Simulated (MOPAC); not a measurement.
**GeSiNH4Cl (SMILES [Cl][GeH]1[NH][SiH2]1): AM1**

Aim: the electrostatic solvation energy at fixed shape (COSMO, toluene) of GeSiNH4Cl at AM1, from 2 runs. 

The calculation is run with MOPAC 23.2.5.

8 further runs of the same task are left out: 2 that didn't finish, 6 set aside as unsound or not needed.

## Step 1: Starting point

GeSiNH4Cl has 8 atoms, charge 0, and is taken as a singlet. As SMILES, `[Cl][GeH]1[NH][SiH2]1`. Geometry: a rough force-field guess.

Bond lengths: Cl1–Ge2 2.153 Å, Ge2–N3 1.890 Å, Ge2–Si4 2.365 Å, N3–Si4 1.857 Å, Ge2–H5 1.533 Å, N3–H6 1.010 Å, Si4–H7 1.429 Å, Si4–H8 1.474 Å. Some angles: Cl1–Ge2–N3 110.1°, Cl1–Ge2–Si4 115.5°, N3–Ge2–Si4 50.2°, Ge2–N3–Si4 78.3°, Ge2–Si4–N3 51.5°, Cl1–Ge2–H5 122.2°, N3–Ge2–H5 109.7°, Si4–Ge2–H5 122.0°, Ge2–N3–H6 108.3°, Si4–N3–H6 108.2°.

## Step 2: Energy and forces at AM1

Input file calc.mop:

```
AM1 DISP GRADIENTS BONDS 1SCF AUX(PRECISION=6) THREADS=1
gradient of ClGeH4NSi

Cl -2.036800 1 -1.730800 1 0.557400 1
Ge -0.499200 1 -0.300400 1 1.030700 1
N -0.376700 1 0.999500 1 -0.336000 1
Si 1.159700 1 -0.001000 1 -0.628600 1
H -0.410300 1 0.380000 1 2.402000 1
H -1.046400 1 0.766700 1 -1.055900 1
H 2.349500 1 0.664200 1 -0.199400 1
H 0.952500 1 -0.835400 1 -1.826100 1
```

Started as:

```bash
$ mopac calc.mop
```

calc.out:

```text
MOPAC v23.2.5
AM1 CALCULATION RESULTS
[...]
           Empirical Formula: H4 N Cl Ge Si  =     8 atoms
      MOLECULAR POINT GROUP   :   C1
[...]
     SCF FIELD WAS ACHIEVED
[...]
                              SUM =         -2.34050 KCAL/MOL = FINAL HEAT OF FORMATION
          TOTAL ENERGY            =       -801.77962 EV
          ELECTRONIC ENERGY       =      -2001.70167 EV
          CORE-CORE REPULSION     =       1199.92205 EV
          COSMO AREA              =        137.90 SQUARE ANGSTROMS
          COSMO VOLUME            =        135.63 CUBIC ANGSTROMS
          GRADIENT NORM           =         93.92028          =       33.20583 PER ATOM
          IONIZATION POTENTIAL    =          9.425947 EV
          HOMO LUMO ENERGIES (EV) =         -9.426 -2.158
          NO. OF FILLED LEVELS    =         12
          MOLECULAR WEIGHT        =        154.1668         POINT GROUP:  C1
[...]
                             CARTESIAN COORDINATES
   1   Cl       -2.036800000    -1.730800000     0.557400000
   2   Ge       -0.499200000    -0.300400000     1.030700000
   3    N       -0.376700000     0.999500000    -0.336000000
   4   Si        1.159700000    -0.001000000    -0.628600000
   5    H       -0.410300000     0.380000000     2.402000000
   6    H       -1.046400000     0.766700000    -1.055900000
   7    H        2.349500000     0.664200000    -0.199400000
   8    H        0.952500000    -0.835400000    -1.826100000
           Empirical Formula: H4 N Cl Ge Si  =     8 atoms
      MOLECULAR POINT GROUP   :   C1
[...]
              NET ATOMIC CHARGES AND DIPOLE CONTRIBUTIONS
  ATOM NO.   TYPE          CHARGE      No. of ELECS.   s-Pop       p-Pop
    1         Cl          -0.264625        7.2646     1.98266     5.28197
    2         Ge           0.051209        3.9488     0.89104     3.05775
    3          N          -0.480524        5.4805     1.70784     3.77269
    4         Si           0.755526        3.2445     0.88372     2.36075
    5          H           0.041554        0.9584     0.95845
    6          H           0.155350        0.8446     0.84465
    7          H          -0.120799        1.1208     1.12080
    8          H          -0.137692        1.1377     1.13769
 DIPOLE           X         Y         Z       TOTAL
 POINT-CHG.     4.688     0.631    -0.946     4.824
 HYBRID        -1.489    -0.464    -0.651     1.690
 SUM            3.199     0.166    -1.597     3.579
[...]
 * JOB ENDED NORMALLY *
[...]
```

It took 0.04 s on 1 thread of Intel Xeon 6975P-C (Granite Rapids), shared host.

## Step 3: The charge distribution at AM1 (COSMO toluene)

Input file mol.xyz:

```xyz
8

Cl    -2.036800    -1.730800     0.557400
Ge    -0.499200    -0.300400     1.030700
N     -0.376700     0.999500    -0.336000
Si     1.159700    -0.001000    -0.628600
H     -0.410300     0.380000     2.402000
H     -1.046400     0.766700    -1.055900
H      2.349500     0.664200    -0.199400
H      0.952500    -0.835400    -1.826100
```

Input file calc.mop:

```
AM1 SUPER DISP EPS=2.37 1SCF BONDS DISP AUX(PRECISION=9) THREADS=1
mol.xyz

Cl -2.03680 1 -1.73080 1  0.55740 1
Ge -0.49920 1 -0.30040 1  1.03070 1
N  -0.37670 1  0.99950 1 -0.33600 1
Si  1.15970 1 -0.00100 1 -0.62860 1
H  -0.41030 1  0.38000 1  2.40200 1
H  -1.04640 1  0.76670 1 -1.05590 1
H   2.34950 1  0.66420 1 -0.19940 1
H   0.95250 1 -0.83540 1 -1.82610 1
```

Started as:

```bash
$ obabel mol.xyz -omop -xk "AM1 SUPER DISP EPS=2.37 1SCF BONDS DISP AUX(PRECISION=9) THREADS=1" -O calc.mop
$ mopac calc.mop
```

calc.out:

```text
MOPAC v23.2.5
AM1 CALCULATION RESULTS
[...]
           Empirical Formula: H4 N Cl Ge Si  =     8 atoms
      MOLECULAR POINT GROUP   :   C1
[...]
     SCF FIELD WAS ACHIEVED
[...]
                              SUM =         -5.57753 KCAL/MOL = FINAL HEAT OF FORMATION
          VAN DER WAALS AREA      =        137.90 SQUARE ANGSTROMS
          TOTAL ENERGY            =       -801.91999 EV
          ELECTRONIC ENERGY       =      -1366.83967 EV
          CORE-CORE REPULSION     =        564.91968 EV
          DIELECTRIC ENERGY       =         -0.15746 EV
          COSMO AREA              =        137.90 SQUARE ANGSTROMS
          COSMO VOLUME            =        135.63 CUBIC ANGSTROMS
          IONIZATION POTENTIAL    =          9.403979 EV
          HOMO LUMO ENERGIES (EV) =         -9.404 -2.026
          NO. OF FILLED LEVELS    =         12
[...]
                             CARTESIAN COORDINATES
   1   Cl       -2.036800000    -1.730800000     0.557400000
   2   Ge       -0.499200000    -0.300400000     1.030700000
   3    N       -0.376700000     0.999500000    -0.336000000
   4   Si        1.159700000    -0.001000000    -0.628600000
   5    H       -0.410300000     0.380000000     2.402000000
   6    H       -1.046400000     0.766700000    -1.055900000
   7    H        2.349500000     0.664200000    -0.199400000
   8    H        0.952500000    -0.835400000    -1.826100000
           Empirical Formula: H4 N Cl Ge Si  =     8 atoms
      MOLECULAR POINT GROUP   :   C1
[...]
              NET ATOMIC CHARGES AND DIPOLE CONTRIBUTIONS
  ATOM NO.   TYPE          CHARGE      No. of ELECS.   s-Pop       p-Pop
    1         Cl          -0.281068        7.2811     1.98221     5.29885
    2         Ge          -0.036305        4.0363     0.89713     3.13918
    3          N          -0.504456        5.5045     1.70704     3.79742
    4         Si           0.869616        3.1304     0.87945     2.25093
    5          H           0.054747        0.9453     0.94525
    6          H           0.165575        0.8344     0.83442
    7          H          -0.127004        1.1270     1.12700
    8          H          -0.141106        1.1411     1.14111
 DIPOLE           X         Y         Z       TOTAL
 POINT-CHG.     5.575     0.834    -1.593     5.857
 HYBRID        -1.710    -0.492    -0.524     1.855
 SUM            3.865     0.342    -2.116     4.419
[...]
 * JOB ENDED NORMALLY *
[...]
```

Run time: 0.04 s. Hardware: 1 thread of Intel Xeon 6975P-C (Granite Rapids), shared host.

Atomic charges (e):

```tsv
atom	program's own
Cl1	-0.281
Ge2	-0.036
N3	-0.504
Si4	+0.870
H5	+0.055
H6	+0.166
H7	-0.127
H8	-0.141
```

## Step 4: What came out

At AM1:

| quantity | value |
| --- | --- |
| gas phase: total energy | -29.46486 Eh |
| gas phase: dipole moment | 3.58 D |
| gas phase: HOMO energy | -9.43 eV |
| gas phase: LUMO energy | -2.16 eV |
| gas phase: HOMO–LUMO gap | 7.27 eV |
| gas phase: heat of formation at this unrelaxed shape | -2.3 kcal/mol |
| gas phase: largest force on an atom | 2.765 eV/Å |
| COSMO, toluene: total energy | -29.47002 Eh |
| COSMO, toluene: dipole moment | 4.42 D |
| COSMO, toluene: HOMO energy | -9.40 eV |
| COSMO, toluene: LUMO energy | -2.03 eV |
| COSMO, toluene: HOMO–LUMO gap | 7.38 eV |
| COSMO, toluene: heat of formation | -5.6 kcal/mol |
| energy change from gas to solvent at fixed shape | -0.140 eV |

The solvent model (COSMO, toluene) lowers the energy by 0.14 eV (−3.2 kcal/mol) at the same shape. It holds the electrostatic part alone, without cavity or dispersion terms. The largest force (gas phase) is 2.77 eV/Å: the shape isn't a stationary point for this species at this level.
